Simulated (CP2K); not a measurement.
# PM6 run of CsI (SMILES [I][Cs])

Aim: the energy change on altering one bond length of CsI at PM6, from 2 runs. 

The results are computed with CP2K 2026.2.

5 further runs of the same task are left out: 3 that didn't finish, 2 set aside as unsound or not needed.

**1. The structure to begin with**

CsI has 2 atoms, charge 0, and is taken as a singlet. SMILES: `[I][Cs]`. The bond length is the measured one.

Bond lengths: I1–Cs2 3.315 Å.

**2. The energy at PM6**

job.inp reads:

```
&force_eval
    method QS
    &dft
        &qs
            method PM6
            eps_default 1.0E-10
            &se
                &coulomb
                    cutoff [angstrom] 50
                    rc_range [angstrom] 0
                &end coulomb
                &exchange
                    cutoff [angstrom] 50
                    rc_range [angstrom] 0
                &end exchange
            &end se
        &end qs
        ! cluster boundary conditions
        &poisson
            periodic NONE
            poisson_solver ANALYTIC
        &end poisson
        ! self-consistent field
        &scf
            scf_guess ATOMIC
            eps_scf 1.0E-07
            max_scf 30
            &ot
                minimizer DIIS
                preconditioner FULL_ALL
            &end ot
            &outer_scf
                eps_scf 1.0E-07
                max_scf 10
            &end outer_scf
        &end scf
        ! extra output
        &print
            &moments
                periodic F
                reference COM
                max_moment 1
            &end moments
            &mo_cubes
                nlumo 5
                nhomo -1
                write_cube F
            &end mo_cubes
            &hirshfeld OFF
            &end hirshfeld
        &end print
    &end dft
    ! atoms, cell and kinds
    &subsys
        &cell
            abc 8 8 11.3
            periodic NONE
        &end cell
        &coord
            I      0.000000     0.000000     0.000000
            Cs     0.000000     0.000000     3.315192
        &end coord
        &topology
            &center_coordinates
            &end center_coordinates
        &end topology
    &end subsys
&end force_eval

&global
    project_name job
    run_type ENERGY
    print_level MEDIUM
&end global
```

The run is started by

```console
$ OMP_NUM_THREADS=1 cp2k.psmp -i job.inp > job.out 2>&1
```

Log:

```text
CP2K| version string:                                       CP2K version 2026.2
[...]
 GLOBAL| Method name                                                        CP2K
[...]
 GLOBAL| Run type                                                         ENERGY
[...]
                             - Atoms:                                          2
[...]
                             - Spherical basis functions:                     13
[...]
 Number of electrons:                                                          8
[...]
     1 OT DIIS     0.15E+00    0.0     0.15840336        -9.1829239389 -9.18E+00
[...]
    13 OT DIIS     0.15E+00    0.0     0.00000008        -9.3932763900 -1.83E-13
  *** SCF run converged in    13 steps ***
  Core-core repulsion energy [eV]:                             27.46325765550587
  Core Hamiltonian energy [eV]:                              -448.50630668662467
  Two-electron integral energy [eV]:                          330.87799902168075
  Electronic energy [eV]:                                    -283.06730717578432
  Total energy [eV]:                                         -255.60404952027844
  Atomic reference energy [eV]:                               253.79477444523562
  Heat of formation [kcal/mol]:                               -41.72287771478354
[...]
 SE_DIPOLE| Moment [Debye]         -0.00000003      -0.00000006     -11.51337352
 SE_DIPOLE| Derivative [a.u.]       0.00000000       0.00000000       0.00000000
 *** WARNING in qs_scf_post_se.F:140 :: Printing of MO cube files not ***
 *** implemented for Semi-Empirical method.                           ***
 ENERGY| Total FORCE_EVAL ( QS ) energy [hartree]             -9.393276390046342
[...]
```

Wall time 0.88 s (1 thread of AMD EPYC 9R45 (Zen 5), shared host); peak memory 0.19 GiB.

**3. The distorted shape**

Changes to job.inp since step 2:

```diff
@@ -1 +1,7 @@
+&global
+    project job
+    run_type ENERGY
+    print_level MEDIUM
+&end global
+
 &force_eval
@@ -3,2 +9,4 @@
     &dft
+        charge 0
+        multiplicity 1
         &qs
@@ -17,3 +25,2 @@
         &end qs
-        ! cluster boundary conditions
         &poisson
@@ -22,3 +29,2 @@
         &end poisson
-        ! self-consistent field
         &scf
@@ -27,3 +33,3 @@
             max_scf 30
-            &ot
+            &ot ON
                 minimizer DIIS
@@ -36,3 +42,2 @@
         &end scf
-        ! extra output
         &print
@@ -52,6 +57,5 @@
     &end dft
-    ! atoms, cell and kinds
     &subsys
         &cell
-            abc 8 8 11.3
+            abc [angstrom] 8 8 15.3
             periodic NONE
@@ -59,3 +63,3 @@
         &coord
-            I      0.000000     0.000000     0.000000
+            I      0.000000     0.000000    -3.978208
             Cs     0.000000     0.000000     3.315192
@@ -68,7 +72 @@
 &end force_eval
-
-&global
-    project_name job
-    run_type ENERGY
-    print_level MEDIUM
-&end global
```

The run is started by

```console
$ OMP_NUM_THREADS=1 cp2k.psmp -i job.inp -o job.out
```

Log:

```text
CP2K| version string:                                       CP2K version 2026.2
[...]
 GLOBAL| Method name                                                        CP2K
[...]
 GLOBAL| Run type                                                         ENERGY
[...]
                             - Atoms:                                          2
[...]
                             - Spherical basis functions:                     13
[...]
 Number of electrons:                                                          8
[...]
     1 OT DIIS     0.15E+00    0.0     0.12389137        -9.2120329796 -9.21E+00
[...]
    18 OT DIIS     0.15E+00    0.0     0.00000008        -9.2976352387 -3.87E-13
  *** SCF run converged in    18 steps ***
  Core-core repulsion energy [eV]:                             13.27650916227177
  Core Hamiltonian energy [eV]:                              -458.70204786066205
  Two-electron integral energy [eV]:                          384.84803451850740
  Electronic energy [eV]:                                    -266.27803060140832
  Total energy [eV]:                                         -253.00152143913655
  Atomic reference energy [eV]:                               253.79477444523562
  Heat of formation [kcal/mol]:                                18.29285033928371
[...]
 SE_DIPOLE| Moment [Debye]         -0.00000001       0.00000004     -34.96965818
 SE_DIPOLE| Derivative [a.u.]       0.00000000       0.00000000       0.00000000
 *** WARNING in qs_scf_post_se.F:140 :: Printing of MO cube files not ***
 *** implemented for Semi-Empirical method.                           ***
 ENERGY| Total FORCE_EVAL ( QS ) energy [hartree]             -9.297635238723021
[...]
```

Wall time 0.88 s (1 thread of AMD EPYC 9R45 (Zen 5), shared host); peak memory 0.19 GiB.

**4. Results**

At PM6:

```
                                                          quantity           value
                                         first shape: total energy     -9.39328 Eh
                                        first shape: dipole moment         11.51 D
                                    first shape: heat of formation  -41.7 kcal/mol
                                     distorted shape: total energy     -9.29764 Eh
                                    distorted shape: dipole moment         34.97 D
                                distorted shape: heat of formation   18.3 kcal/mol
energy change with the I1–Cs2 bond stretched from 3.315 to 7.293 Å        2.603 eV
```

In words: With the I1–Cs2 bond stretched from 3.315 to 7.293 Å the energy rises by 2.60 eV (251 kJ/mol). The first shape isn't relaxed at this level, so the change isn't measured from a minimum.
